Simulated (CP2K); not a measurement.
# PM3 run of CH2O2Se (SMILES OC(O)=[Se])

What is the vertical ionisation energy of CH2O2Se at PM3? 

The results are computed with CP2K 2026.2.

4 further runs of the same task are left out: 1 that didn't finish, 3 set aside as unsound or not needed.

## 1. The structure to begin with

CH2O2Se has 6 atoms, charge 0, and is taken as a singlet. As SMILES, `OC(O)=[Se]`. Geometry: a GFN2-xTB relaxation, a rough one for these elements and not checked as a minimum. This is one conformer, not always the lowest.

Bond lengths: O1–C2 1.315 Å, C2–O3 1.315 Å, C2–Se4 1.780 Å, O1–H5 0.970 Å, O3–H6 0.970 Å. Angles: O1–C2–O3 112.4°, O1–C2–Se4 123.8°, O3–C2–Se4 123.8°, C2–O1–H5 111.2°, C2–O3–H6 111.0°.

## 2. Energy and gradient at PM3

job.inp reads:

```
&GLOBAL
 PROJECT_NAME job
 RUN_TYPE ENERGY_FORCE
 PRINT_LEVEL MEDIUM
&END GLOBAL
&FORCE_EVAL
 METHOD Quickstep
 &DFT
  CHARGE 0
  MULTIPLICITY 1
  &QS
   METHOD PM3
   EPS_DEFAULT 1.0E-10
   &SE
    &COULOMB
     CUTOFF [angstrom] 50
     RC_RANGE [angstrom] 0
    &END COULOMB
    &EXCHANGE
     CUTOFF [angstrom] 50
     RC_RANGE [angstrom] 0
    &END EXCHANGE
   &END SE
  &END QS
  # cluster boundary conditions
  &POISSON
   PERIODIC NONE
   POISSON_SOLVER ANALYTIC
  &END POISSON
  &SCF
   SCF_GUESS ATOMIC
   EPS_SCF 1.0E-06
   MAX_SCF 80
   &DIAGONALIZATION
    ALGORITHM STANDARD
   &END DIAGONALIZATION
   &MIXING
    METHOD DIRECT_P_MIXING
    ALPHA 0.4
   &END MIXING
  &END SCF
  &PRINT
   &MOMENTS
    PERIODIC F
    REFERENCE COM
    MAX_MOMENT 1
   &END MOMENTS
   &MO ON
    ENERGIES T
    OCCUPATION_NUMBERS T
    NDIGITS 6
    &EACH
     QS_SCF 0
    &END EACH
    ADD_LAST NUMERIC
   &END MO
   &HIRSHFELD OFF
   &END HIRSHFELD
  &END PRINT
 &END DFT
 # atoms, cell and kinds
 &SUBSYS
  # box in angstrom
  &CELL
   ABC [angstrom] 9.6 10.5 10.9
   PERIODIC NONE
  &END CELL
  &COORD
   O      0.475630     1.133300    -0.459270
   C     -0.003220    -0.002700    -0.002370
   O      0.458080    -0.297100     1.193520
   Se    -1.147560    -1.028010    -0.900920
   H      0.125770     1.331290    -1.341610
   H      0.091300    -1.136780     1.510650
  &END COORD
  &TOPOLOGY
   &CENTER_COORDINATES
   &END CENTER_COORDINATES
  &END TOPOLOGY
 &END SUBSYS
 # extra output
 &PRINT
  &FORCES ON
  &END FORCES
 &END PRINT
&END FORCE_EVAL
```

The run is started by

```
OMP_NUM_THREADS=1 cp2k.psmp job.inp > job.out
```

The program printed:

```text
CP2K| version string:                                       CP2K version 2026.2
[...]
 GLOBAL| Method name                                                        CP2K
[...]
 GLOBAL| Run type                                                   ENERGY_FORCE
[...]
                             - Atoms:                                          6
[...]
                             - Spherical basis functions:                     18
[...]
 Number of electrons:                                                         24
[...]
     1 P_Mix/Diag. 0.40E+00    0.0     0.70606275       -29.4718363614 -2.95E+01
[...]
    17 DIIS/Diag.  0.50E-07    0.0     0.00000009       -34.2264359077 -2.97E-12
  *** SCF run converged in    17 steps ***
  Core-core repulsion energy [eV]:                           1432.51894689260666
  Core Hamiltonian energy [eV]:                             -1520.39678310247223
  Two-electron integral energy [eV]:                        -1686.94169863402522
  Electronic energy [eV]:                                   -2363.86763241948483
  Total energy [eV]:                                         -931.34868552687817
  Atomic reference energy [eV]:                               928.28510307965303
  Heat of formation [kcal/mol]:                               -70.64789515862188
[...]
 SE_DIPOLE| Moment [Debye]         -1.43543464      -1.28784693      -1.12170234
 SE_DIPOLE| Derivative [a.u.]       0.00000000       0.00000000       0.00000000
 ENERGY| Total FORCE_EVAL ( QS ) energy [hartree]            -34.226435907723250
 FORCES| Atomic forces [hartree/bohr]
 FORCES|   Atom     x               y               z               |f|
 FORCES|      1  1.44732341E-02  1.25434623E-02  1.17114737E-02   2.24493111E-02
 FORCES|      2 -1.94494891E-02 -1.74993080E-02 -1.52278141E-02   3.02720123E-02
 FORCES|      3  1.41137456E-02  1.32278372E-02  1.05161469E-02   2.20173304E-02
 FORCES|      4 -1.18605895E-02 -1.06014199E-02 -9.34550398E-03   1.84499900E-02
 FORCES|      5  1.10843505E-03 -1.06024447E-02  1.46872332E-02   1.81481481E-02
 FORCES|      6  1.61466379E-03  1.29318731E-02 -1.23415357E-02   1.79486486E-02
 FORCES| Sum     1.38777878E-17  9.43689571E-16  4.44089210E-16
 FORCES| Total atomic force                                       1.04305217E-15
[...]
```

It took 0.46 s on 1 thread of Arm Neoverse N1, shared host; peak memory 0.13 GiB.

## 3. The doublet cation, same level

calc.inp reads:

```
&FORCE_EVAL
 METHOD Quickstep
 &DFT
  CHARGE 1
  MULTIPLICITY 2
  SPIN_POLARIZED T
  &QS
   METHOD PM3
   EPS_DEFAULT 1.0E-10
   &SE
    &COULOMB
     CUTOFF [angstrom] 50
     RC_RANGE [angstrom] 0
    &END COULOMB
    &EXCHANGE
     CUTOFF [angstrom] 50
     RC_RANGE [angstrom] 0
    &END EXCHANGE
   &END SE
  &END QS
  &POISSON
   PERIODIC NONE
   POISSON_SOLVER ANALYTIC
  &END POISSON
  # self-consistent field
  &SCF
   SCF_GUESS ATOMIC
   EPS_SCF 1.0E-06
   MAX_SCF 150
   &DIAGONALIZATION
    ALGORITHM STANDARD
   &END DIAGONALIZATION
   &MIXING
    METHOD DIRECT_P_MIXING
    ALPHA 0.4
   &END MIXING
  &END SCF
  # extra output
  &PRINT
   &MOMENTS
    PERIODIC F
    REFERENCE COM
    MAX_MOMENT 1
   &END MOMENTS
   &MO ON
    ENERGIES T
    OCCUPATION_NUMBERS T
    NDIGITS 6
    &EACH
     QS_SCF 0
    &END EACH
    ADD_LAST NUMERIC
   &END MO
   &HIRSHFELD OFF
   &END HIRSHFELD
  &END PRINT
 &END DFT
 # structure
 &SUBSYS
  &CELL
   ABC 9.6 10.5 10.9
   PERIODIC NONE
  &END CELL
  &COORD
   O      0.475630     1.133300    -0.459270
   C     -0.003220    -0.002700    -0.002370
   O      0.458080    -0.297100     1.193520
   Se    -1.147560    -1.028010    -0.900920
   H      0.125770     1.331290    -1.341610
   H      0.091300    -1.136780     1.510650
  &END COORD
  &TOPOLOGY
   &CENTER_COORDINATES
   &END CENTER_COORDINATES
  &END TOPOLOGY
 &END SUBSYS
 &PRINT
  &FORCES ON
  &END FORCES
 &END PRINT
&END FORCE_EVAL

&GLOBAL
 PROJECT_NAME calc
 RUN_TYPE ENERGY_FORCE
 PRINT_LEVEL MEDIUM
&END GLOBAL
```

The run is started by

```
OMP_NUM_THREADS=1 cp2k.psmp calc.inp > calc.out
```

The program printed:

```text
CP2K| version string:                                       CP2K version 2026.2
[...]
 GLOBAL| Method name                                                        CP2K
[...]
 GLOBAL| Run type                                                   ENERGY_FORCE
[...]
                             - Atoms:                                          6
[...]
                             - Spherical basis functions:                     18
[...]
 Number of electrons:                                                         12
[...]
     1 P_Mix/Diag. 0.40E+00    0.0     0.43262554       -28.9164903476 -2.89E+01
[...]
    27 DIIS/Diag.  0.19E-06    0.0     0.00000090       -33.8990526764  3.64E-12
  *** SCF run converged in    27 steps ***
  Core-core repulsion energy [eV]:                           1432.51894689260666
  Core Hamiltonian energy [eV]:                             -1467.47307041364434
  Two-electron integral energy [eV]:                        -1774.97202245886842
  Electronic energy [eV]:                                   -2354.95908164307866
  Total energy [eV]:                                         -922.44013475047188
  Atomic reference energy [eV]:                               928.28510307965303
  Heat of formation [kcal/mol]:                               134.78818241026042
[...]
 SE_DIPOLE| Moment [Debye]         -0.43651332      -0.39409450      -0.33592887
 SE_DIPOLE| Derivative [a.u.]       0.00000000       0.00000000       0.00000000
 ENERGY| Total FORCE_EVAL ( QS ) energy [hartree]            -33.899052676377316
 FORCES| Atomic forces [hartree/bohr]
 FORCES|   Atom     x               y               z               |f|
 FORCES|      1  2.98246604E-03 -7.22309729E-03  1.38504036E-02   1.59028902E-02
 FORCES|      2  1.49486291E-02  1.33512089E-02  1.17427478E-02   2.32294730E-02
 FORCES|      3  2.87624187E-03  1.25964018E-02 -9.42807614E-03   1.59947093E-02
 FORCES|      4 -3.04710504E-02 -2.72768549E-02 -2.39522886E-02   4.73943441E-02
 FORCES|      5  4.63445744E-03 -3.25302717E-03  1.25016802E-02   1.37241535E-02
 FORCES|      6  5.02925592E-03  1.18053687E-02 -4.71446686E-03   1.36706380E-02
 FORCES| Sum    -3.60822483E-16 -2.77555756E-16  9.43689571E-16
 FORCES| Total atomic force                                       1.04775000E-15
[...]
```

Run time: 0.48 s. Hardware: 1 thread of Arm Neoverse N1, shared host; peak memory 0.13 GiB.

## 4. Results

At PM3:

| quantity | value |
| --- | --- |
| singlet CH2O2Se: total energy | -34.22644 Eh |
| singlet CH2O2Se: dipole moment | 2.23 D |
| singlet CH2O2Se: HOMO energy | -9.22 eV |
| singlet CH2O2Se: heat of formation at this unrelaxed shape | -70.6 kcal/mol |
| singlet CH2O2Se: largest force on an atom | 1.557 eV/Å |
| doublet cation: total energy | -33.89905 Eh |
| doublet cation: HOMO energy (highest over α and β) | -15.40 eV |
| doublet cation: heat of formation at this unrelaxed shape | 134.8 kcal/mol |
| doublet cation: largest force on an atom | 2.437 eV/Å |
| vertical ionisation energy (to the doublet cation) | 8.909 eV |

In words: The vertical ionisation energy comes to 8.91 eV (205 kcal/mol). The largest force (singlet CH2O2Se) is 1.56 eV/Å: the shape isn't a stationary point for this species at this level.
